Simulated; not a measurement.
# Zr3TiO8: the cell at several levels of theory, part 3 of 3

The system is Zr3TiO8, tetragonal host, a generated structure that needn't be the ground state.

Plane waves. Earlier steps stand in the parts before.

### Step 4. Relaxation with PBEsol

Start: the result of step 2.

input.yaml reads:

```yaml
crystal:
  lattice:
    - [3.5670604423, 0.0, 0.0]
    - [0.0, 7.1510875065, 0.0]
    - [0.0, 0.0, 5.3132673088]
  atoms:
    - { symbol: Ti, position: [0.0, 0.0, -0.0096531617] }
    - { symbol: Zr, position: [0.5, 0.2513304269, 0.5010867308] }
    - { symbol: O, position: [0.5, 0.0, 0.6652024548] }
    - { symbol: O, position: [0.5, 0.0, 0.1485261366] }
    - { symbol: O, position: [0.0, 0.2518421007, 0.3134438429] }
    - { symbol: O, position: [0.0, 0.2377875978, 0.8244145776] }
    - { symbol: Zr, position: [0.0, 0.5, 0.0094918818] }
    - { symbol: Zr, position: [0.5, 0.7486695731, 0.5010867308] }
    - { symbol: O, position: [0.5, 0.5, 0.7064590225] }
    - { symbol: O, position: [0.5, 0.5, 0.2020833634] }
    - { symbol: O, position: [0.0, 0.7481578993, 0.3134438429] }
    - { symbol: O, position: [0.0, 0.7622124022, 0.8244145776] }
kpoints:
  mp_grid: { grid: [6, 4, 4] }
hamiltonian:
  xc: pbesol
scf:
  occupations: { method: fermi_dirac, width: 0.02 }
relax:
  f_tol: 0.005
  cell: {}
output:
  write_density: true
  write_potential: true
  elf: true
  volumetric_format: npy
```

The log of the run:

```text
Engine: dft, x86_64-unknown-linux-gnu
Pseudopotentials: kind: paw
Pseudopotential: Ti, paw, valence charge 12, recommended cutoff 420 eV (normal), Ti.paw
Pseudopotential: Zr, paw, valence charge 12, recommended cutoff 420 eV (normal), Zr.paw
Pseudopotential: O, paw, valence charge 6, recommended cutoff 420 eV (normal), O.paw
Functional definition: PBEsol
  exchange = pbesol_x
  correlation = pbesol_c
Crystal: 12 atoms, lattice volume = 135.533 Å³
Basis set: ecut = 420 eV, 2621 PW (Γ), exchange–correlation on 48×96×72 points (8 copies of the dense FFT grid, shifted against one another)
Bands: 60, of which v1, the nominal top of the filled ones, is band 48 counted from 1 (47 counted from 0)
Symmetry: 4 space group operations
Space group: Pmm2 (ITA 25), of the structure as read, at distance tolerance 5.1e-5 Å
k-points: 36 of 96 (time reversal used)
Non-local potential: Ti, projectors of the file, l = 0: 3, l = 1: 2, l = 2: 3, l = 3: 1
Non-local potential: Zr, projectors of the file, l = 0: 3, l = 1: 2, l = 2: 2, l = 3: 2
Non-local potential: O, projectors of the file, l = 0: 2, l = 1: 2, l = 2: 1
PAW form: soft (Blöchl's): semilocal exchange-correlation on the pseudo side does not see the compensation charge
PAW frozen core: Ti, regenerated for the run's functional, and the local potential with it (the file was generated under x = pbe(κ = 0.804, μ = 0.2195149727645171), c = pbe(β = 0.06672455060314922))
PAW frozen core: Zr, regenerated for the run's functional, and the local potential with it (the file was generated under x = pbe(κ = 0.804, μ = 0.2195149727645171), c = pbe(β = 0.06672455060314922))
PAW frozen core: O, regenerated for the run's functional, and the local potential with it (the file was generated under x = pbe(κ = 0.804, μ = 0.2195149727645171), c = pbe(β = 0.06672455060314922))
PAW one-centre angular grid: Ti, 590 points (default); XC on 64 Gauss nodes
PAW one-centre angular grid: Zr, 590 points (default); XC on 64 Gauss nodes
PAW one-centre angular grid: O, 110 points (default); XC on 64 Gauss nodes
Initial density: superposition of atomic densities (neutral atoms: chi_scale 0, normalization atom), corrected by the library's trained network
Initial wavefunctions: pseudopotential atomic-orbital guess
Functional: x = pbesol(κ = 0.804, μ = 0.12345679012345678), c = pbesol(β = 0.046)
SCF iter   1: F=—  HF=-19366.212108 eV  |F-HF|=—  |Δ(HF+E_count)|=         —  Δρ=1.79e-2  dr2=3.60e-1  ethr=1.77e-3  ⟨swp⟩=5.4  Hψ=8071  notcnv=0  defer=38
preconditioner: auto → Resta (q_TF=auto, 2.576 Å⁻¹)  ε∞=4.8  [insulator: Δε(μ)=2.486 eV  Ē_g=14.759 eV  σ=0.020 eV  W_gap=1.00  n_scr=42 (ndim 8)  ℏωp=28.9 eV  f_vac=0.018  D(μ)=0.00/eV (n_scr^D=0)  ε∞_Penn≈4.8]
SCF iter   2: F=—  HF=-19366.139824 eV  |F-HF|=—  |Δ(HF+E_count)|=   7.23e-2  Δρ=7.04e-3  dr2=6.21e-2  ethr=3.75e-4  ⟨swp⟩=2.1  Hψ=3766  notcnv=0  defer=249
SCF iter   3: F=—  HF=-19366.129864 eV  |F-HF|=—  |Δ(HF+E_count)|=   9.96e-3  Δρ=2.28e-3  dr2=5.52e-3  ethr=6.47e-5  ⟨swp⟩=2.2  Hψ=3687  notcnv=0  defer=249
SCF iter   4: F=—  HF=-19366.129481 eV  |F-HF|=—  |Δ(HF+E_count)|=   3.83e-4  Δρ=1.16e-3  dr2=1.34e-3  ethr=5.75e-6  ⟨swp⟩=2.0  Hψ=2942  notcnv=0  defer=249
SCF iter   5: F=—  HF=-19366.129234 eV  |F-HF|=—  |Δ(HF+E_count)|=   2.47e-4  Δρ=3.69e-4  dr2=1.67e-4  ethr=1.39e-6  ⟨swp⟩=2.1  Hψ=2816  notcnv=0  defer=249
SCF iter   6: F=—  HF=-19366.129335 eV  |F-HF|=—  |Δ(HF+E_count)|=   1.01e-4  Δρ=1.34e-4  dr2=2.28e-5  ethr=1.74e-7  ⟨swp⟩=2.0  Hψ=2881  notcnv=0  defer=249
SCF iter   7: F=—  HF=-19366.129625 eV  |F-HF|=—  |Δ(HF+E_count)|=   2.90e-4  Δρ=9.28e-5  dr2=1.04e-5  ethr=2.37e-8  ⟨swp⟩=2.0  Hψ=3286  notcnv=0  defer=249
SCF iter   8: F=—  HF=-19366.129624 eV  |F-HF|=—  |Δ(HF+E_count)|=   7.03e-7  Δρ=2.32e-5  dr2=5.96e-7  ethr=1.09e-8  ⟨swp⟩=2.0  Hψ=3019  notcnv=0  defer=249
SCF iter   9: F=—  HF=-19366.129625 eV  |F-HF|=—  |Δ(HF+E_count)|=   6.06e-7  Δρ=1.15e-5  dr2=1.55e-7  ethr=1.04e-10  ⟨swp⟩=10.5  Hψ=19051  notcnv=0
SCF iter  10: F=-19366.129625 eV  HF=-19366.129625 eV  |F-HF|=5.62e-9  |Δ(HF+E_count)|=   9.78e-9  Δρ=3.97e-6  dr2=1.81e-8  ethr=1.04e-10  ⟨swp⟩=10.5  Hψ=18047  notcnv=0
SCF 1 converged in 10 iterations: F = -19366.129625 eV  dr2 = 1.81e-8
relax step   1: F+E_penalty+E_count = -19366.12962500 eV  Δ(F+E_penalty+E_count) = +0.000e0 eV  max|allowed force component| = 5.993e-2 eV/Å  Δτ_max = 0.0000 Å  P = -6.796 GPa  Ω = 135.533 Å³  (10 SCF iters, dr2 threshold 1.00e-7 eV, accepted)
Crystal: 12 atoms, lattice volume = 129.931 Å³
Basis set: ecut = 420 eV, 2545 PW (Γ), exchange–correlation on 48×96×72 points (8 copies of the dense FFT grid, shifted against one another)
Initial density: handed on by an earlier stage of this run
Initial wavefunctions: those handed on with the density
iter 1 solved again at ethr=6.91e-5 eV; its pass at ethr=3.10e-3 eV (dr2=6.63e-2 eV) is discarded
SCF iter   1: F=—  HF=-19366.272411 eV  |F-HF|=—  |Δ(HF+E_count)|=         —  Δρ=7.30e-3  dr2=6.63e-2  ethr=6.91e-5  ⟨swp⟩=2.3  Hψ=8861  notcnv=0  defer=1
preconditioner: auto → Resta (q_TF=auto, 2.594 Å⁻¹)  ε∞=4.8  [insulator: Δε(μ)=2.774 eV  Ē_g=15.097 eV  σ=0.020 eV  W_gap=1.00  n_scr=42 (ndim 8)  ℏωp=29.5 eV  f_vac=0.008  D(μ)=0.00/eV (n_scr^D=0)  ε∞_Penn≈4.8]
SCF iter   2: F=—  HF=-19366.260535 eV  |F-HF|=—  |Δ(HF+E_count)|=   1.19e-2  Δρ=2.80e-3  dr2=1.38e-2  ethr=6.91e-5  ⟨swp⟩=2.2  Hψ=3379  notcnv=0
SCF iter   3: F=—  HF=-19366.258555 eV  |F-HF|=—  |Δ(HF+E_count)|=   1.98e-3  Δρ=8.83e-4  dr2=1.65e-3  ethr=1.44e-5  ⟨swp⟩=2.6  Hψ=2627  notcnv=0
SCF iter   4: F=—  HF=-19366.258596 eV  |F-HF|=—  |Δ(HF+E_count)|=   4.12e-5  Δρ=2.19e-4  dr2=6.27e-5  ethr=1.72e-6  ⟨swp⟩=2.4  Hψ=3170  notcnv=0
SCF iter   5: F=—  HF=-19366.258464 eV  |F-HF|=—  |Δ(HF+E_count)|=   1.32e-4  Δρ=8.17e-5  dr2=7.47e-6  ethr=6.53e-8  ⟨swp⟩=2.0  Hψ=3058  notcnv=0
SCF iter   6: F=-19366.258466 eV  HF=-19366.258466 eV  |F-HF|=1.83e-7  |Δ(HF+E_count)|=   2.14e-6  Δρ=2.58e-5  dr2=7.87e-7  ethr=1.25e-9  ⟨swp⟩=9.4  Hψ=16734  notcnv=0
SCF 2 converged in 6 iterations: F = -19366.258466 eV  dr2 = 7.87e-7
relax step   2: F+E_penalty+E_count = -19366.25846584 eV  Δ(F+E_penalty+E_count) = -1.288e-1 eV  max|allowed force component| = 3.086e-1 eV/Å  Δτ_max = 0.0283 Å  P = +1.661 GPa  Ω = 129.931 Å³  energy of the carried Pulay correction = +2.832e-2 eV  (6 SCF iters, dr2 threshold 1.20e-6 eV, accepted)
Crystal: 12 atoms, lattice volume = 130.389 Å³
Basis set: ecut = 420 eV, 2553 PW (Γ), exchange–correlation on 48×96×72 points (8 copies of the dense FFT grid, shifted against one another)
iter 1 solved again at ethr=3.59e-6 eV; its pass at ethr=3.10e-3 eV (dr2=3.44e-3 eV) is discarded
SCF iter   1: F=—  HF=-19366.266251 eV  |F-HF|=—  |Δ(HF+E_count)|=         —  Δρ=1.57e-3  dr2=3.26e-3  ethr=3.59e-6  ⟨swp⟩=3.6  Hψ=8826  notcnv=0
preconditioner: auto → Resta (q_TF=auto, 2.593 Å⁻¹)  ε∞=4.8  [insulator: Δε(μ)=2.731 eV  Ē_g=15.020 eV  σ=0.020 eV  W_gap=1.00  n_scr=42 (ndim 8)  ℏωp=29.4 eV  f_vac=0.013  D(μ)=0.00/eV (n_scr^D=0)  ε∞_Penn≈4.8]
SCF iter   2: F=—  HF=-19366.265987 eV  |F-HF|=—  |Δ(HF+E_count)|=   2.64e-4  Δρ=7.81e-4  dr2=5.40e-4  ethr=3.39e-6  ⟨swp⟩=2.0  Hψ=3055  notcnv=0
SCF iter   3: F=—  HF=-19366.266038 eV  |F-HF|=—  |Δ(HF+E_count)|=   5.17e-5  Δρ=4.13e-4  dr2=1.95e-4  ethr=5.63e-7  ⟨swp⟩=2.0  Hψ=3326  notcnv=0
SCF iter   4: F=—  HF=-19366.266021 eV  |F-HF|=—  |Δ(HF+E_count)|=   1.75e-5  Δρ=1.72e-4  dr2=3.87e-5  ethr=2.03e-7  ⟨swp⟩=2.0  Hψ=3075  notcnv=0
SCF iter   5: F=—  HF=-19366.266017 eV  |F-HF|=—  |Δ(HF+E_count)|=   4.41e-6  Δρ=5.88e-5  dr2=4.10e-6  ethr=4.03e-8  ⟨swp⟩=2.0  Hψ=3007  notcnv=0
SCF iter   6: F=-19366.266017 eV  HF=-19366.266017 eV  |F-HF|=5.98e-8  |Δ(HF+E_count)|=   2.02e-7  Δρ=2.05e-5  dr2=4.75e-7  ethr=1.25e-9  ⟨swp⟩=9.0  Hψ=15795  notcnv=0
SCF 3 converged in 6 iterations: F = -19366.266017 eV  dr2 = 4.75e-7
  Residual-converged pass: ⟨swp⟩=1.1  Hψ=2310  notcnv=0  max |occ|·‖R‖ = 7.0e-9 eV (tolerance 1.0e-8 eV)  dr2=4.75e-7  dr2_onsite=1.49e-8  max |Δocc| = 0.0e0
relax step   3: F+E_penalty+E_count = -19366.26601678 eV  Δ(F+E_penalty+E_count) = -7.551e-3 eV  max|allowed force component| = 9.712e-2 eV/Å  Δτ_max = 0.0209 Å  P = +0.478 GPa  Ω = 130.389 Å³  energy of the carried Pulay correction = +2.596e-2 eV  (6 SCF iters, dr2 threshold 1.20e-6 eV, accepted)
[... from here on, the SCF cycles and remarks between the steps are left out ...]
relax step   4: F+E_penalty+E_count = -19366.27077665 eV  Δ(F+E_penalty+E_count) = -4.760e-3 eV  max|allowed force component| = 7.322e-2 eV/Å  Δτ_max = 0.0111 Å  P = -0.121 GPa  Ω = 130.415 Å³  energy of the carried Pulay correction = +2.583e-2 eV  (5 SCF iters, dr2 threshold 1.20e-6 eV, accepted)
relax step   5: F+E_penalty+E_count = -19366.27544602 eV  Δ(F+E_penalty+E_count) = -4.669e-3 eV  max|allowed force component| = 3.575e-2 eV/Å  Δτ_max = 0.0170 Å  P = -0.133 GPa  Ω = 130.024 Å³  energy of the carried Pulay correction = +2.784e-2 eV  (7 SCF iters, dr2 threshold 3.35e-7 eV, accepted)
relax step   6: F+E_penalty+E_count = -19366.27634640 eV  Δ(F+E_penalty+E_count) = -9.004e-4 eV  max|allowed force component| = 1.473e-2 eV/Å  Δτ_max = 0.0055 Å  P = -0.001 GPa  Ω = 129.884 Å³  energy of the carried Pulay correction = +2.857e-2 eV  (6 SCF iters, dr2 threshold 9.24e-8 eV, accepted)
relax step   7: F+E_penalty+E_count = -19366.27639722 eV  Δ(F+E_penalty+E_count) = -5.081e-5 eV  max|allowed force component| = 7.298e-3 eV/Å  Δτ_max = 0.0015 Å  P = +0.004 GPa  Ω = 129.879 Å³  energy of the carried Pulay correction = +2.859e-2 eV  (6 SCF iters, dr2 threshold 1.36e-8 eV, accepted)
relax step   8: F+E_penalty+E_count = -19366.27638999 eV  Δ(F+E_penalty+E_count) = +7.228e-6 eV  max|allowed force component| = 4.471e-3 eV/Å  Δτ_max = 0.0004 Å  P = -0.002 GPa  Ω = 129.883 Å³  energy of the carried Pulay correction = +2.857e-2 eV  (6 SCF iters, dr2 threshold 3.33e-9 eV, accepted)
relax step   9: F+E_penalty+E_count = -19366.25403030 eV  Δ(F+E_penalty+E_count) = +2.236e-2 eV  max|allowed force component| = 4.476e-3 eV/Å  Δτ_max = 0.0000 Å  P = -0.315 GPa  Ω = 129.883 Å³  stress off target by 3.76e-1 GPa  SCF on the basis re-selected at this cell (its energy is not comparable with the rows above)  (8 SCF iters)
relax step  10: F+E_penalty+E_count = -19366.25587500 eV  Δ(F+E_penalty+E_count) = -1.845e-3 eV  max|allowed force component| = 9.715e-3 eV/Å  Δτ_max = 0.0036 Å  P = +0.080 GPa  Ω = 129.578 Å³  energy of the carried Pulay correction = +1.577e-3 eV  (6 SCF iters, dr2 threshold 3.53e-7 eV, accepted)
relax step  11: F+E_penalty+E_count = -19366.25570756 eV  Δ(F+E_penalty+E_count) = +1.674e-4 eV  max|allowed force component| = 2.174e-3 eV/Å  Δτ_max = 0.0010 Å  P = +0.000 GPa  Ω = 129.617 Å³  energy of the carried Pulay correction = +1.376e-3 eV  (5 SCF iters, dr2 threshold 6.15e-8 eV, accepted)
iter 1 solved again at ethr=2.35e-8 eV; its pass at ethr=3.10e-3 eV (dr2=2.26e-5 eV) is discarded
SCF iter   1: F=—  HF=-19366.254078 eV  |F-HF|=—  |Δ(HF+E_count)|=         —  Δρ=2.11e-5  dr2=1.01e-7  ethr=2.35e-8  ⟨swp⟩=3.7  Hψ=14874  notcnv=0
SCF iter   2: F=—  HF=-19366.254346 eV  |F-HF|=—  |Δ(HF+E_count)|=   2.68e-4  Δρ=1.01e-5  dr2=3.37e-8  ethr=1.05e-10  ⟨swp⟩=2.0  Hψ=3889  notcnv=0
SCF iter   3: F=—  HF=-19366.254346 eV  |F-HF|=—  |Δ(HF+E_count)|=   1.78e-8  Δρ=5.18e-6  dr2=1.15e-8  ethr=3.51e-11  ⟨swp⟩=2.0  Hψ=3641  notcnv=0
SCF iter   4: F=—  HF=-19366.254346 eV  |F-HF|=—  |Δ(HF+E_count)|=   4.52e-9  Δρ=1.08e-6  dr2=9.29e-10  ethr=1.20e-11  ⟨swp⟩=2.0  Hψ=3736  notcnv=0
SCF iter   5: F=-19366.254346 eV  HF=-19366.254346 eV  |F-HF|=0.00e0  |Δ(HF+E_count)|=  2.87e-10  Δρ=3.00e-7  dr2=8.80e-11  ethr=1.00e-12  ⟨swp⟩=4.5  Hψ=10132  notcnv=0
SCF 12 converged in 5 iterations: F = -19366.254346 eV  dr2 = 8.80e-11
relax step  12: F+E_penalty+E_count = -19366.25434616 eV  Δ(F+E_penalty+E_count) = +1.361e-3 eV  max|allowed force component| = 2.214e-3 eV/Å  Δτ_max = 0.0000 Å  P = -0.011 GPa  Ω = 129.617 Å³  stress off target by 1.48e-2 GPa  SCF on the basis re-selected at this cell (its energy is not comparable with the rows above)  (5 SCF iters)
basis re-selected at this cell: Δ(F+E_penalty+E_count) = +1.361e-3 eV, ΔP = -0.011 GPa vs the last step (what re-selecting the basis moved, of the pressure what is left beyond the Pulay correction that the steps carried, after the strain that the cell walked since its last selection, with what the two solves' SCF thresholds leave and, on support functions, any second-order correction that the steps lacked; it is no measure of the basis error at this ecutwfc). This SCF's stress stands 1.48e-2 GPa from its target on what of the cell is left free (relax.cell.stress_tol is 5.00e-2 GPa) and its largest allowed force component is 2.21e-3 eV/Å (relax.f_tol is 5.00e-3 eV/Å): within both
SCF converged after 5 iterations
Free energy (F): -19366.254346 eV
Harris-Foulkes:  -19366.254346 eV  (|F-HF|=0.00e0)
Internal energy: -19366.254346 eV  (E = F + TS)
E sigma→0 (E₀):  -19366.254346 eV
Fermi energy:    12.424472 eV
--- Per-component energies (eV) ---
  E_band       = -375.943709
  E_kinetic    = 2683.384884
  E_local      = -4906.621102  (includes V_loc(G=0)·N_el)
  E_nonlocal   = 622.444183
  E_hartree    = 1684.191150
  E_xc         = -1169.807831
  E_vxc        = -1452.252751  (∫ρ·V_xc dr)
  E_paw        = -10935.136815  (= ΣΔE_a)
  E_vpaw       = -691.301171  (= ΣTr[D̂ρ^β])
  E_aug_tail   = 0.019991  (compensation charges beyond the density's cutoff)
  E_ewald      = -7345.647655
  E_core_change = 0.918849  (= ΣΔE_core)
  E_smearing   = -0.000000  (= −TS)
  E_closure    = 0.000000  (closes the sum)
  Σ components = -19366.254346   (vs F -19366.254346, Δ=0.00e0)
--- Forces (eV/Å), atoms counted from 1 ---
  atom   1  Ti    -0.00000000     0.00000000     0.00221407
  atom   2  Zr    -0.00000000     0.00199645    -0.00079891
  atom   3  O      0.00000000    -0.00000000     0.00143372
  atom   4  O     -0.00000000    -0.00000000    -0.00164424
  atom   5  O      0.00000000    -0.00048202     0.00046208
  atom   6  O     -0.00000000    -0.00075602    -0.00072558
  atom   7  Zr     0.00000000     0.00000000    -0.00000000
  atom   8  Zr    -0.00000000    -0.00199645    -0.00079891
  atom   9  O      0.00000000     0.00000000     0.00044849
  atom  10  O     -0.00000000    -0.00000000    -0.00033001
  atom  11  O      0.00000000     0.00048202     0.00046208
  atom  12  O     -0.00000000     0.00075602    -0.00072558
  max |Σ_I F_I| component: 2.78e-6 eV/Å
--- Stress (GPa, compression-positive) ---
       -0.007272       0.000000       0.000000
        0.000000      -0.010435      -0.000000
        0.000000      -0.000000      -0.014784
  P = ⅓ Tr σ = -0.0108 GPa (-0.108 kbar)
--- Band table (eV; the first three rows and the last of 36) ---
  k-point 0: bands = ["-45.3377", "-36.4641", "-36.1943", "-36.1738", "-21.7181", "-21.6982", "-21.5796", "-14.9700", "-14.8405", "-14.7065", "-14.5080", "-14.4606", "-14.3779", "-14.2489", "-14.2353", "-14.2263", "-6.8088", "-5.6259", "-5.5659", "-5.2664", "-4.9350", "-4.8889", "-4.8887", "-4.4118", "5.8415", "6.0599", "6.1816", "6.3231", "6.4735", "6.6509", "7.7820", "7.8218", "7.8265", "7.9242", "8.2761", "8.4598", "8.5854", "8.7383", "9.3100", "9.3304", "9.4097", "9.6078", "9.8358", "10.5089", "10.6737", "10.7887", "10.8652", "10.9270", "13.8471", "14.0681", "15.1129", "15.1525", "15.4077", "15.9520", "16.0588", "16.1511", "16.2552", "16.2973", "16.6200", "17.6435"]
  k-point 1: bands = ["-45.3377", "-36.4631", "-36.1952", "-36.1738", "-21.7181", "-21.6985", "-21.5796", "-15.0061", "-14.7666", "-14.7501", "-14.5014", "-14.4443", "-14.3927", "-14.2511", "-14.2423", "-14.2261", "-6.5563", "-5.7215", "-5.6151", "-5.2785", "-5.2064", "-4.8570", "-4.7943", "-4.4503", "6.2535", "6.3738", "6.4636", "6.5869", "6.6830", "6.8839", "7.4624", "7.5066", "7.6811", "7.8175", "7.9456", "8.3340", "8.9679", "9.0488", "9.1859", "9.2115", "9.2357", "9.7885", "9.8375", "9.8531", "10.3767", "10.4934", "10.8242", "10.8725", "13.8407", "14.0308", "15.1208", "15.3015", "15.4127", "15.6905", "15.9256", "16.0147", "16.1561", "16.5036", "16.7549", "17.8304"]
  k-point 2: bands = ["-45.3376", "-36.4622", "-36.1962", "-36.1737", "-21.7181", "-21.6987", "-21.5795", "-15.0244", "-14.8102", "-14.6119", "-14.5763", "-14.4943", "-14.3393", "-14.2553", "-14.2496", "-14.2260", "-5.9477", "-5.9328", "-5.7948", "-5.6604", "-5.0438", "-4.9354", "-4.8289", "-4.4219", "6.7637", "6.7754", "6.8123", "6.8283", "7.0485", "7.2704", "7.3060", "7.4741", "7.5250", "7.6550", "8.0262", "8.0888", "8.2977", "8.5066", "8.8897", "9.0551", "9.2507", "9.5306", "9.9898", "10.1268", "10.1441", "10.1688", "10.8597", "10.9072", "13.8184", "14.0022", "15.0740", "15.3962", "15.5263", "15.5863", "15.6135", "15.9381", "16.2395", "16.5682", "16.8151", "18.0197"]
  k-point 35: bands = ["-45.3326", "-36.4400", "-36.1633", "-36.1619", "-21.7023", "-21.6949", "-21.6913", "-15.1121", "-14.9404", "-14.8108", "-14.6705", "-14.6054", "-14.5164", "-14.5078", "-14.3420", "-14.3204", "-5.5668", "-5.5106", "-5.3997", "-5.0238", "-4.8669", "-4.8574", "-4.6838", "-4.5636", "6.4849", "6.6049", "6.7260", "6.8544", "7.0849", "7.2383", "7.3287", "7.4554", "7.5546", "7.7537", "7.8317", "8.0265", "9.1677", "9.1985", "9.3550", "9.4294", "9.6143", "9.7418", "9.7465", "9.7836", "9.8978", "10.2390", "10.3382", "10.3534", "13.9074", "14.4269", "14.7163", "15.0597", "15.7406", "15.9123", "16.0031", "16.0611", "16.3557", "16.3651", "16.8602", "17.4784"]
--- Relaxed structure (10 steps of the walk, 10 accepted, 2 SCFs on fresh bases) ---
  F+E_penalty+E_count = -19366.25434616 eV   max|allowed force component| = 2.214e-3 eV/Å   (the final SCF, on the basis selected at the relaxed cell)
  cell:  # Å, volume = 129.6165 Å³
    - [3.5327432155119434, 2.3237765158961406e-33, 7.533466132918694e-34]
    - [4.65860600893216e-33, 7.074921014186255, -1.3741630257578817e-17]
    - [1.1221374006261496e-33, -1.0210049136001362e-17, 5.185931217615582]
  atoms:
    - { symbol: Ti, position: [1.1951370737730898e-36, 6.130396304057452e-20, -0.008283128750760706] }
    - { symbol: Zr, position: [0.49999999999999994, 0.2494793289676532, 0.5004412120931987] }
    - { symbol: O, position: [0.49999999999999994, 6.299357309761046e-19, 0.6803592190541132] }
    - { symbol: O, position: [0.49999999999999994, 4.7729791673117525e-19, 0.1599821288420285] }
    - { symbol: O, position: [1.4693155789327807e-35, 0.24793636813885142, 0.3044745125032942] }
    - { symbol: O, position: [-2.6644526527058937e-35, 0.23850708557964315, 0.8162017641682227] }
    - { symbol: Zr, position: [1.195137073773e-36, 0.5, 0.007554786901493772] }
    - { symbol: Zr, position: [0.49999999999999994, 0.7505206710323471, 0.5004412120931987] }
    - { symbol: O, position: [0.49999999999999994, 0.5, 0.709875367192371] }
    - { symbol: O, position: [0.49999999999999994, 0.5, 0.2082766492313226] }
    - { symbol: O, position: [2.8191174504882856e-35, 0.7520636318611488, 0.3044745125032942] }
    - { symbol: O, position: [-1.2302881641781778e-35, 0.7614929144203568, 0.8162017641682227] }
```

Run time: 56 s. Hardware: 1 × NVIDIA H100 80GB HBM3 with 2 threads of AMD EPYC 7R13 (Zen 3), shared host; peak host memory 1.2 GiB.

The path of the relaxation:

```
step  energy change (meV/atom)  largest force (eV/Å)  pressure (GPa)  volume (Å³/atom)
   1                       0.0                0.0599           -6.80            11.294
   2                     -10.7                0.3086            1.66            10.828
   3                     -11.4                0.0971            0.48            10.866
   4                     -11.8                0.0732           -0.12            10.868
   5                     -12.2                0.0358           -0.13            10.835
   6                     -12.2                0.0147            0.00            10.824
   7                     -12.2                0.0073            0.00            10.823
   8                     -12.2                0.0045            0.00            10.824
   9                     -10.4                0.0045           -0.31            10.824
  10                     -10.5                0.0097            0.08            10.798
  11                     -10.5                0.0022            0.00            10.801
  12                     -10.4                0.0022           -0.01            10.801
```

Steps 9, 12 solve the same cell on a plane-wave basis chosen anew, so the energy can jump there without a move.

The table lists every geometry solved, with passes on a fresh basis, whose energies don't compare exactly with the rows above.

|  | before | after | change |
| --- | --- | --- | --- |
| a (Å) | 3.567 | 3.533 | -0.96 % |
| b (Å) | 7.151 | 7.075 | -1.07 % |
| c (Å) | 5.313 | 5.186 | -2.40 % |
| volume (Å³/atom) | 11.294 | 10.801 | -4.37 % |
| shortest distance (Å) | 1.915 | 1.917 | +0.10 % |
| space group | Pmm2 | Pmm2 | same |

### Step 5. Results

This closing draws on all 3 parts.

```
 level  a (Å)  b (Å)  c (Å)  volume (Å³/atom)  space group  SCF geometries
   PBE  3.567  7.151  5.313            11.294         Pmm2              14
r2SCAN  3.549  7.100  5.243            11.010         Pmm2               9
PBEsol  3.533  7.075  5.186            10.801         Pmm2              12
```

What this shows: The first relaxation changed the volume by +3.2 % from the start. PBEsol gives the smallest cell and PBE the largest; they differ by 4.6 % in volume, a mean of 1.5 % in length.
